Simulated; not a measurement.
# K3CaMn: a trial structure relaxed

Where does K3CaMn go from the start given, cubic perovskite type (Pm-3m, No. 221)?

Method: DFT PBE, scalar-relativistic, plane waves, PAW.

### Step 1. Starting point

Symmetry: Pm-3m, No. 221, cubic system. Conventional cell: a = 5.233 Å, b = 5.233 Å, c = 5.233 Å, α = 90.00°, β = 90.00°, γ = 90.00°. K (site symmetry 4/mmm) has 2 Mn at 2.62 Å in its first shell of neighbours. Ca (site symmetry m-3m) has 12 K at 3.70 Å in its first shell of neighbours. Mn (site symmetry m-3m) has 6 K at 2.62 Å in its first shell of neighbours.

Coordinates:

```cif
data_structure
_symmetry_space_group_name_H-M 'Pm-3m'
_symmetry_Int_Tables_number 221
_cell_length_a 5.2330
_cell_length_b 5.2330
_cell_length_c 5.2330
_cell_angle_alpha 90.000
_cell_angle_beta 90.000
_cell_angle_gamma 90.000
_cell_volume 143.30
loop_
_atom_site_label
_atom_site_type_symbol
_atom_site_symmetry_multiplicity
_atom_site_Wyckoff_symbol
_atom_site_fract_x
_atom_site_fract_y
_atom_site_fract_z
_atom_site_occupancy
K1 K 3 c 0.00000 0.50000 0.50000 1
Ca1 Ca 1 a 0.00000 0.00000 0.00000 1
Mn1 Mn 1 b 0.50000 0.50000 0.50000 1
```

### Step 2. A first look at the start

The input, input.yaml:

```yaml
crystal:
  lattice:
    - [5.2329561038, 0.0, 0.0]
    - [0.0, 5.2329561038, 0.0]
    - [0.0, 0.0, 5.2329561038]
  atoms:
    - { symbol: K, position: [0.0, 0.5, 0.5] }
    - { symbol: K, position: [0.5, 0.0, 0.5] }
    - { symbol: K, position: [0.5, 0.5, 0.0] }
    - { symbol: Ca, position: [0.0, 0.0, 0.0] }
    - { symbol: Mn, position: [0.5, 0.5, 0.5], spin: 4.0 }
basis:
  ecutwfc: 420
kpoints:
  mp_grid: { grid: [4, 4, 4] }
hamiltonian:
  xc: pbe
scf:
  occupations: { method: gaussian, width: 0.1 }
  lower_state_search: "off"
output:
  forces: true
  stress: true
  eigenvalues: true
  populations: true
magnetization:
  spin_polarized: true
```

Started as:

```
dft run input.yaml --threads 1 --pin off --max-ram 2560MiB --backend cpu --events-out ev --progress --plain --runs-dir out
```

Log, cut to the lines that bear on the results:

```text
[...]
SCF converged after 13 iterations
Magnetization: 2.6264 μB (27.3132 up, 24.6868 down)
Absolute magnetization: 4.3175 μB (∫|ρ↑−ρ↓|, with the PAW one-centre terms)
Spin contamination: 0.6735 ħ² per cell (⟨S²⟩ above its minimum at these occupations)
Per-site moments (μB) at R_I (Å): [(-0.0005280127413772599, 1.07929719640875), (-0.0005280127413769715, 1.07929719640875), (-0.0005280127413766927, 1.07929719640875), (-0.19165516261042262, 1.5263567329925125), (3.118949563265604, 1.07929719640875)]
Free energy (F): -10321.262878 eV
[...]
E sigma→0 (E₀):  -10321.241864 eV
Entropy (-TS):   -0.042028 eV (-8.406 meV/atom)
Fermi energy:    7.324935 eV
[...]
  atom   2  K      0.00000000    -0.00000000    -0.00000000
  atom   3  K      0.00000000    -0.00000000    -0.00000000
  atom   4  Ca    -0.00000000     0.00000000     0.00000000
  atom   5  Mn     0.00000000    -0.00000000     0.00000000
[...]
--- Stress (GPa, compression-positive) ---
       12.936687       0.000000       0.000000
        0.000000      12.936687       0.000000
        0.000000       0.000000      12.936687
  P = ⅓ Tr σ = 12.9367 GPa (129.367 kbar)
--- Band table (eV; the first three rows and the last of 20) ---
[...]
--- Löwdin populations: 5 sites ---
  site symbol       q [e]    m [muB]
     0      K      8.8595    -0.1431
     1      K      8.8595    -0.1431
     2      K      8.8595    -0.1431
     3     Ca      9.1844    -0.0399
     4     Mn     15.1876     3.5106
  spilling = 0.020184 (of n_electrons = 52.000000)
```

Wall time 7.5 s (1 thread of Arm Neoverse V2, shared host); peak memory 0.41 GiB.

Site by site:

| atom | moment in the atom's sphere (μB) | Löwdin electrons |
| --- | --- | --- |
| K1 | 0.00 | 8.86 |
| K2 | 0.00 | 8.86 |
| K3 | 0.00 | 8.86 |
| Ca4 | -0.19 | 9.18 |
| Mn5 | 3.12 | 15.19 |

The Löwdin counts miss 1.05 of the 52 electrons, which the atomic orbitals do not span, so they are no charges.

From the probe: pressure 12.9 GPa, largest force 0.00 eV/Å, gap on this mesh none (metal). With stress or forces this large, a rough relaxation on a coarse mesh goes ahead of the careful one.

### Step 3. Rough relaxation on the coarse mesh

input.yaml, as its differences from that of step 2:

```diff
@@ -9,4 +9,4 @@
     - { symbol: K, position: [0.5, 0.5, 0.0] }
-    - { symbol: Ca, position: [0.0, 0.0, 0.0] }
-    - { symbol: Mn, position: [0.5, 0.5, 0.5], spin: 4.0 }
+    - { symbol: Ca, position: [0.0, 0.0, 0.0], spin: -0.21 }
+    - { symbol: Mn, position: [0.5, 0.5, 0.5], spin: 3.43 }
 basis:
@@ -27 +27,6 @@
   spin_polarized: true
+relax:
+  adjacent_minimum: "off"
+  f_tol: 0.04
+  max_steps: 70
+  cell: { stress_tol: 0.4 }
```

Started as:

```
dft run input.yaml --threads 1 --pin off --max-ram 2560MiB --backend cpu --events-out ev --progress --plain --runs-dir out
```

Log:

```text
Warning: RAYON_NUM_THREADS=1 ignored (pool sized by the plan → 1); use --threads N
Engine: dft, aarch64-unknown-linux-gnu
Pseudopotentials: kind: paw
Pseudopotential: K, paw, valence charge 9, recommended cutoff 420 eV (normal), K.paw
Pseudopotential: Ca, paw, valence charge 10, recommended cutoff 420 eV (normal), Ca.paw
Pseudopotential: Mn, paw, valence charge 15, recommended cutoff 420 eV (normal), Mn.paw
Functional definition: PBE
  parameter kappa = 0.804
  parameter beta = 0.06672455060314922
  exchange = pbe_x(kappa = kappa, mu = beta*pi^2/3)
  correlation = pbe_c(beta = beta)
Crystal: 5 atoms, lattice volume = 143.298 Å³
Basis set: ecut = 420 eV, 2801 PW (Γ), exchange–correlation on 72×72×72 points (8 copies of the dense FFT grid, shifted against one another)
Bands: 34, of which v1, the nominal top of the filled ones, is band 26 counted from 1 (25 counted from 0)
Symmetry: 48 space group operations
Space group: Pm-3m (ITA 221), of the structure as read, at distance tolerance 5.2e-5 Å
Magnetic group: BNS 221.92 (UNI 1594), of the structure as read, at distance tolerance 5.2e-5 Å
k-points: 10 of 64
Non-local potential: K, projectors of the file, l = 0: 3, l = 1: 2, l = 2: 2
Non-local potential: Ca, projectors of the file, l = 0: 3, l = 1: 2, l = 2: 2
Non-local potential: Mn, projectors of the file, l = 0: 3, l = 1: 2, l = 2: 3, l = 3: 1
PAW form: soft (Blöchl's): semilocal exchange-correlation on the pseudo side does not see the compensation charge
PAW one-centre angular grid: K, 110 points (default); XC on 64 Gauss nodes
PAW one-centre angular grid: Ca, 110 points (default); XC on 64 Gauss nodes
PAW one-centre angular grid: Mn, 590 points (default); XC on 64 Gauss nodes
Initial density: superposition of atomic densities (chi_scale 0.1, normalization cell, long waves kept (reshape's long-wave potential 0.00 eV rms))
Starting moments: Σ|m| = 3.64 μB on 2 of 5 sites
Initial wavefunctions: pseudopotential atomic-orbital guess
Functional: x = pbe(κ = 0.804, μ = 0.2195149727645171), c = pbe(β = 0.06672455060314922)
SCF iter   1: F=—  HF=-10322.719189 eV  |F-HF|=—  |Δ(HF+E_count)|=         —  Δρ=1.11e-1 (↑2.06e-2 ↓1.11e-1)  dr2=3.83e1  dr2_m=3.01e0  M=1.440 μB ∫|m|=2.037 μB  β_m=0.30  ethr=3.10e-3  ⟨swp⟩=8.3  Hψ=3100  notcnv=0
preconditioner: auto → Kerker (q_TF=auto, 2.304 Å⁻¹)  [metal: Δε(μ)=0.022 eV  Ē_g=10.691 eV  σ=0.100 eV  W_gap=0.12  n_scr=26 (ndim 8)  ℏωp=17.0 eV  f_vac=0.000  D(μ)=4.71/eV (n_scr^D=32)]
spin=Collinear: Kerker preconditioning applied to the charge; magnetization (m = ρ↑ − ρ↓) channel mixes plain (no charge-response kernel on spin).
SCF iter   2: F=—  HF=-10323.591536 eV  |F-HF|=—  |Δ(HF+E_count)|=   8.72e-1  Δρ=9.07e-2 (↑9.07e-2 ↓7.06e-2)  dr2=4.36e1  dr2_m=2.54e-1  M=3.138 μB ∫|m|=3.765 μB  β_m=1.00  ethr=3.10e-3  ⟨swp⟩=3.6  Hψ=1690  notcnv=0  defer=31
SCF iter   3: F=—  HF=-10321.255510 eV  |F-HF|=—  |Δ(HF+E_count)|=    2.34e0  Δρ=1.66e-2 (↑1.02e-2 ↓1.66e-2)  dr2=6.76e-1  dr2_m=1.82e-1  M=2.686 μB ∫|m|=3.780 μB  β_m=0.30  ethr=3.10e-3  ⟨swp⟩=3.3  Hψ=1676  notcnv=0  defer=24
SCF iter   4: F=—  HF=-10321.264687 eV  |F-HF|=—  |Δ(HF+E_count)|=   9.18e-3  Δρ=1.56e-2 (↑1.56e-2 ↓1.18e-2)  dr2=1.44e0  dr2_m=9.47e-2  M=2.627 μB ∫|m|=3.612 μB  β_m=0.30  ethr=1.30e-3  ⟨swp⟩=2.0  Hψ=957  notcnv=0  defer=26
SCF iter   5: F=—  HF=-10321.208934 eV  |F-HF|=—  |Δ(HF+E_count)|=   5.58e-2  Δρ=1.46e-2 (↑1.11e-2 ↓1.46e-2)  dr2=7.23e-2  dr2_m=2.07e-1  M=2.839 μB ∫|m|=4.042 μB  β_m=1.00  ethr=1.30e-3  ⟨swp⟩=2.5  Hψ=880  notcnv=0  defer=26
SCF iter   6: F=—  HF=-10321.212955 eV  |F-HF|=—  |Δ(HF+E_count)|=   4.02e-3  Δρ=1.58e-3 (↑1.58e-3 ↓1.48e-3)  dr2=9.22e-3  dr2_m=9.26e-4  M=2.664 μB ∫|m|=4.162 μB  β_m=0.30  ethr=1.39e-4  ⟨swp⟩=2.1  Hψ=1420  notcnv=0  defer=24
SCF iter   7: F=—  HF=-10321.236321 eV  |F-HF|=—  |Δ(HF+E_count)|=   2.34e-2  Δρ=1.90e-3 (↑8.35e-4 ↓1.90e-3)  dr2=7.62e-3  dr2_m=1.02e-3  M=2.656 μB ∫|m|=4.202 μB  β_m=1.00  ethr=1.77e-5  ⟨swp⟩=2.0  Hψ=972  notcnv=0  defer=24
SCF iter   8: F=—  HF=-10321.248861 eV  |F-HF|=—  |Δ(HF+E_count)|=   1.25e-2  Δρ=5.64e-4 (↑4.93e-4 ↓5.64e-4)  dr2=2.09e-4  dr2_m=2.95e-4  M=2.630 μB ∫|m|=4.245 μB  β_m=1.00  ethr=1.47e-5  ⟨swp⟩=2.0  Hψ=787  notcnv=0  defer=24
SCF iter   9: F=—  HF=-10321.255309 eV  |F-HF|=—  |Δ(HF+E_count)|=   6.45e-3  Δρ=8.58e-4 (↑7.46e-4 ↓8.58e-4)  dr2=5.02e-3  dr2_m=1.40e-5  M=2.626 μB ∫|m|=4.236 μB  β_m=0.30  ethr=4.02e-7  ⟨swp⟩=2.5  Hψ=1227  notcnv=0  defer=24
Mixer restart at iter 9: flushing history
spin-set hold released at iteration 9 (site moments contracting): the magnetisation degrees of freedom join the quasi-Newton model from the next iteration; the mixer history was flushed
SCF iter  10: F=—  HF=-10321.259028 eV  |F-HF|=—  |Δ(HF+E_count)|=   3.72e-3  Δρ=1.46e-3 (↑1.83e-4 ↓1.46e-3)  dr2=4.42e-3  dr2_m=6.38e-4  M=2.628 μB ∫|m|=4.292 μB  β_m=0.39  ethr=4.02e-7  ⟨swp⟩=2.5  Hψ=1269  notcnv=0  defer=24
SCF iter  11: F=—  HF=-10321.261371 eV  |F-HF|=—  |Δ(HF+E_count)|=   2.34e-3  Δρ=1.04e-3 (↑1.04e-3 ↓8.38e-4)  dr2=5.97e-3  dr2_m=3.39e-5  M=2.626 μB ∫|m|=4.252 μB  β_m=0.20  ethr=4.02e-7  ⟨swp⟩=2.9  Hψ=1288  notcnv=0  defer=24
SCF iter  12: F=—  HF=-10321.262489 eV  |F-HF|=—  |Δ(HF+E_count)|=   1.12e-3  Δρ=6.29e-4 (↑4.16e-4 ↓6.29e-4)  dr2=2.46e-4  dr2_m=3.54e-4  M=2.627 μB ∫|m|=4.296 μB  β_m=0.59  ethr=4.02e-7  ⟨swp⟩=2.3  Hψ=1275  notcnv=0  defer=24
SCF iter  13: F=—  HF=-10321.262867 eV  |F-HF|=—  |Δ(HF+E_count)|=   3.78e-4  Δρ=7.55e-5 (↑3.64e-5 ↓7.55e-5)  dr2=1.94e-5  dr2_m=3.61e-6  M=2.626 μB ∫|m|=4.314 μB  β_m=0.79  ethr=4.02e-7  ⟨swp⟩=2.0  Hψ=1187  notcnv=0  defer=24
SCF iter  14: F=—  HF=-10321.262878 eV  |F-HF|=—  |Δ(HF+E_count)|=   1.16e-5  Δρ=1.60e-5 (↑1.42e-5 ↓1.60e-5)  dr2=3.65e-6  dr2_m=4.11e-8  M=2.626 μB ∫|m|=4.315 μB  β_m=0.90  ethr=3.72e-8  ⟨swp⟩=1.9  Hψ=839  notcnv=0  defer=26
SCF iter  15: F=—  HF=-10321.262878 eV  |F-HF|=—  |Δ(HF+E_count)|=   2.58e-7  Δρ=4.69e-6 (↑2.92e-6 ↓4.69e-6)  dr2=1.40e-7  dr2_m=2.42e-9  M=2.626 μB ∫|m|=4.314 μB  β_m=0.95  ethr=7.01e-9  ⟨swp⟩=1.6  Hψ=703  notcnv=0  defer=26
SCF iter  16: F=—  HF=-10321.262878 eV  |F-HF|=—  |Δ(HF+E_count)|=   2.73e-8  Δρ=6.85e-6 (↑4.74e-6 ↓6.85e-6)  dr2=2.26e-7  dr2_m=1.75e-9  M=2.626 μB ∫|m|=4.314 μB  β_m=0.95  ethr=1.92e-10  ⟨swp⟩=9.2  Hψ=2729  notcnv=0
iter 17 did not close the SCF: its close was put off until two iterations running show no level that it waits for move by more than its bar (scf_convergence_deferred on its scf_iter line)
SCF iter  17: F=-10321.262878 eV  HF=-10321.262878 eV  |F-HF|=2.95e-8  |Δ(HF+E_count)|=   7.53e-9  Δρ=2.91e-6 (↑1.19e-6 ↓2.91e-6)  dr2=3.36e-8  dr2_m=1.16e-9  M=2.626 μB ∫|m|=4.314 μB  β_m=0.97  ethr=1.92e-10  ⟨swp⟩=2.0  Hψ=2010  notcnv=0
SCF iter  18: F=-10321.262878 eV  HF=-10321.262878 eV  |F-HF|=1.04e-9  |Δ(HF+E_count)|=   1.28e-9  Δρ=5.15e-7 (↑2.23e-7 ↓5.15e-7)  dr2=1.22e-9  dr2_m=3.79e-11  M=2.626 μB ∫|m|=4.314 μB  ethr=6.47e-11  ⟨swp⟩=1.8  Hψ=1503  notcnv=0
SCF 1 converged in 18 iterations: F = -10321.262878 eV  dr2 = 1.22e-9
relax step   1: F+E_penalty+E_count = -10321.26287817 eV  Δ(F+E_penalty+E_count) = +0.000e0 eV  max|allowed force component| = 2.453e-28 eV/Å  Δτ_max = 0.0000 Å  P = +12.937 GPa  Ω = 143.298 Å³  (18 SCF iters, dr2 threshold 1.00e-7 eV, accepted)
[... from here on, the SCF cycles and remarks between the steps are left out ...]
relax step   2: F+E_penalty+E_count = -10322.71363745 eV  Δ(F+E_penalty+E_count) = -1.451e0 eV  max|allowed force component| = 1.457e-29 eV/Å  Δτ_max = 0.0000 Å  P = +8.523 GPa  Ω = 165.294 Å³  energy of the carried Pulay correction = -1.328e-3 eV  (12 SCF iters, dr2 threshold 5.00e-7 eV, accepted)
relax step   3: F+E_penalty+E_count = -10323.74916967 eV  Δ(F+E_penalty+E_count) = -1.036e0 eV  max|allowed force component| = 1.337e-28 eV/Å  Δτ_max = 0.0000 Å  P = +5.445 GPa  Ω = 189.433 Å³  energy of the carried Pulay correction = -2.585e-3 eV  (12 SCF iters, dr2 threshold 5.00e-7 eV, accepted)
relax step   4: F+E_penalty+E_count = -10324.42841201 eV  Δ(F+E_penalty+E_count) = -6.792e-1 eV  max|allowed force component| = 1.740e-29 eV/Å  Δτ_max = 0.0000 Å  P = +2.925 GPa  Ω = 215.814 Å³  energy of the carried Pulay correction = -3.770e-3 eV  (14 SCF iters, dr2 threshold 5.00e-7 eV, accepted)
relax step   5: F+E_penalty+E_count = -10324.71875579 eV  Δ(F+E_penalty+E_count) = -2.903e-1 eV  max|allowed force component| = 8.646e-29 eV/Å  Δτ_max = 0.0000 Å  P = +0.321 GPa  Ω = 244.537 Å³  energy of the carried Pulay correction = -4.883e-3 eV  (16 SCF iters, dr2 threshold 5.00e-7 eV, accepted)
relax step   6: F+E_penalty+E_count = -10324.95607809 eV  Δ(F+E_penalty+E_count) = -2.373e-1 eV  max|allowed force component| = 3.581e-29 eV/Å  Δτ_max = 0.0000 Å  P = +1.833 GPa  Ω = 244.537 Å³  stress off target by 1.83e0 GPa  SCF on the basis re-selected at this cell (its energy is not comparable with the rows above)  (10 SCF iters)
relax step   7: F+E_penalty+E_count = -10325.15512636 eV  Δ(F+E_penalty+E_count) = -1.990e-1 eV  max|allowed force component| = 1.835e-29 eV/Å  Δτ_max = 0.0000 Å  P = +0.913 GPa  Ω = 268.414 Å³  energy of the carried Pulay correction = -1.322e-3 eV  (12 SCF iters, dr2 threshold 5.00e-7 eV, accepted)
relax step   8: F+E_penalty+E_count = -10325.24506140 eV  Δ(F+E_penalty+E_count) = -8.994e-2 eV  max|allowed force component| = 4.181e-29 eV/Å  Δτ_max = 0.0000 Å  P = +0.165 GPa  Ω = 297.174 Å³  energy of the carried Pulay correction = -3.696e-3 eV  (13 SCF iters, dr2 threshold 5.00e-7 eV, accepted)
relax step   9: F+E_penalty+E_count = -10325.24795262 eV  Δ(F+E_penalty+E_count) = -2.891e-3 eV  max|allowed force component| = 1.567e-28 eV/Å  Δτ_max = 0.0000 Å  P = +0.173 GPa  Ω = 297.174 Å³  stress off target by 1.73e-1 GPa  SCF on the basis re-selected at this cell (its energy is not comparable with the rows above)  (8 SCF iters)
basis re-selected at this cell: Δ(F+E_penalty+E_count) = -2.891e-3 eV, ΔP = +0.009 GPa vs the last step (what re-selecting the basis moved, of the pressure what is left beyond the Pulay correction that the steps carried, after the strain that the cell walked since its last selection, with what the two solves' SCF thresholds leave and, on support functions, any second-order correction that the steps lacked; it is no measure of the basis error at this ecutwfc). This SCF's stress stands 1.73e-1 GPa from its target on what of the cell is left free (relax.cell.stress_tol is 4.00e-1 GPa) and its largest allowed force component is 1.57e-28 eV/Å (relax.f_tol is 4.00e-2 eV/Å): within both
SCF converged after 8 iterations
Magnetization: 4.4074 μB (28.2037 up, 23.7963 down)
Absolute magnetization: 4.9342 μB (∫|ρ↑−ρ↓|, with the PAW one-centre terms)
Spin contamination: 0.3125 ħ² per cell (⟨S²⟩ above its minimum at these occupations)
Per-site moments (μB) at R_I (Å): [(0.0006171860133353152, 1.376356108922935), (0.0006171860133334833, 1.3763561089229357), (0.0006171860133337376, 1.376356108922935), (-0.059806542507883545, 1.9464614758938756), (4.465778593262275, 1.376356108922935)]
Free energy (F): -10325.247953 eV
Harris-Foulkes:  -10325.247953 eV  (|F-HF|=2.31e-9)
Internal energy: -10325.195990 eV  (E = F + TS)
E sigma→0 (E₀):  -10325.221971 eV
Entropy (-TS):   -0.051963 eV (-10.393 meV/atom)
Fermi energy:    2.406113 eV
--- Per-component energies (eV) ---
  E_band       = -1045.921428
  E_kinetic    = 1327.265860
  E_local      = -6779.304454  (includes V_loc(G=0)·N_el)
  E_nonlocal   = 356.106651
  E_hartree    = 2653.326904
  E_xc         = -645.111309
  E_vxc        = -796.251771  (∫ρ·V_xc dr)
  E_paw        = -4510.495281  (= ΣΔE_a)
  E_vpaw       = -460.387368  (= ΣTr[D̂ρ^β])
  E_aug_tail   = -0.000026  (compensation charges beyond the density's cutoff)
  E_ewald      = -2726.984336
  E_smearing   = -0.051963  (= −TS)
  E_closure    = 0.000000  (closes the sum)
  Σ components = -10325.247953   (vs F -10325.247953, Δ=0.00e0)
--- Forces (eV/Å), atoms counted from 1 ---
  atom   1  K      0.00000000     0.00000000    -0.00000000
  atom   2  K      0.00000000    -0.00000000     0.00000000
  atom   3  K      0.00000000     0.00000000    -0.00000000
  atom   4  Ca    -0.00000000     0.00000000     0.00000000
  atom   5  Mn     0.00000000    -0.00000000     0.00000000
  max |Σ_I F_I| component: 2.26e-28 eV/Å
--- Stress (GPa, compression-positive) ---
        0.173466      -0.000000       0.000000
       -0.000000       0.173466       0.000000
        0.000000       0.000000       0.173466
  P = ⅓ Tr σ = 0.1735 GPa (1.735 kbar)
--- Band table (eV; the first three rows and the last of 20) ---
  k-point 0 ↑: bands = ["-79.7581", "-48.5155", "-48.5155", "-48.5155", "-41.3501", "-29.0535", "-29.0496", "-29.0496", "-22.2794", "-22.2794", "-22.2794", "-12.5920", "-12.5920", "-12.5920", "-12.5377", "-12.5377", "-12.5377", "-12.5322", "-12.5322", "-12.5322", "-1.0710", "-1.0710", "-0.9660", "-0.9218", "-0.9218", "-0.9218", "1.1481", "2.9814", "2.9814", "3.1026", "3.1026", "3.1026", "3.5454", "3.5454"]
[... 3 lines left out ...]
--- Relaxed structure (7 steps of the walk, 7 accepted, 2 SCFs on fresh bases) ---
  F+E_penalty+E_count = -10325.24795262 eV   max|allowed force component| = 1.567e-28 eV/Å   (the final SCF, on the basis selected at the relaxed cell)
  cell:  # Å, volume = 297.1738 Å³
    - [6.673241740232413, -7.639522112736035e-33, -1.7975346147614206e-33]
    - [-3.402476235084117e-33, 6.673241740232415, -1.2839532962581571e-33]
    - [2.5679065925163105e-34, -7.703719777548943e-34, 6.673241740232413]
  atoms:
    - { symbol: K, position: [2.4781267098356238e-34, 0.5, 0.49999999999999994] }
    - { symbol: K, position: [0.49999999999999994, 2.5517344338867762e-34, 0.49999999999999994] }
    - { symbol: K, position: [0.49999999999999994, 0.5, 2.527198525869194e-34] }
    - { symbol: Ca, position: [1.0574976355826457e-33, -1.1286517688356468e-34, 3.189668042360627e-35] }
    - { symbol: Mn, position: [0.49999999999999994, 0.5, 0.49999999999999994] }
--- Löwdin populations: 5 sites ---
  site symbol       q [e]    m [muB]
     0      K      9.0270    -0.0199
     1      K      9.0270    -0.0199
     2      K      9.0270    -0.0199
     3     Ca      9.4024    -0.0410
     4     Mn     14.9411     4.6379
  spilling = 0.011069 (of n_electrons = 52.000000)
```

Run time: 80 s. Hardware: 1 thread of Arm Neoverse V2, shared host; peak memory 0.59 GiB.

The steps of the relaxation:

| step | E - E(step 1) (eV/cell) | largest force component (eV/Å) | pressure (GPa) | volume (Å³) |
| --- | --- | --- | --- | --- |
| 1 | 0.0000 | 0.0000 | 12.94 | 143.30 |
| 2 | -1.4508 | 0.0000 | 8.52 | 165.29 |
| 3 | -2.4863 | 0.0000 | 5.45 | 189.43 |
| 4 | -3.1655 | 0.0000 | 2.93 | 215.81 |
| 5 | -3.4559 | 0.0000 | 0.32 | 244.54 |
| 6 | -3.6932 | 0.0000 | 1.83 | 244.54 |
| 7 | -3.8922 | 0.0000 | 0.91 | 268.41 |
| 8 | -3.9822 | 0.0000 | 0.16 | 297.17 |
| 9 | -3.9851 | 0.0000 | 0.17 | 297.17 |

Step 1 is the start. Steps 6, 9 each repeat the geometry before them on a plane-wave basis chosen anew, so the energy can jump there without any move.

|  | before | after | change |
| --- | --- | --- | --- |
| a (Å) | 5.233 | 6.673 | +27.5 % |
| b (Å) | 5.233 | 6.673 | +27.5 % |
| c (Å) | 5.233 | 6.673 | +27.5 % |
| volume (Å³/atom) | 28.66 | 59.43 | +107.4 % |
| shortest distance (Å) | 2.616 | 3.337 | +27.5 % |
| space group (0.01 Å) | Pm-3m | Pm-3m | same |

Forces and stress were held to the start's 48 operations: a distortion of lower symmetry was not tested.

By site:

| atom | moment in the atom's sphere (μB) | Löwdin electrons |
| --- | --- | --- |
| K1 | 0.00 | 9.03 |
| K2 | 0.00 | 9.03 |
| K3 | 0.00 | 9.03 |
| Ca4 | -0.06 | 9.40 |
| Mn5 | 4.47 | 14.94 |

The Löwdin counts miss 0.58 of the 52 electrons, which the atomic orbitals do not span, so they are no charges.

[end of part 1 of 3]
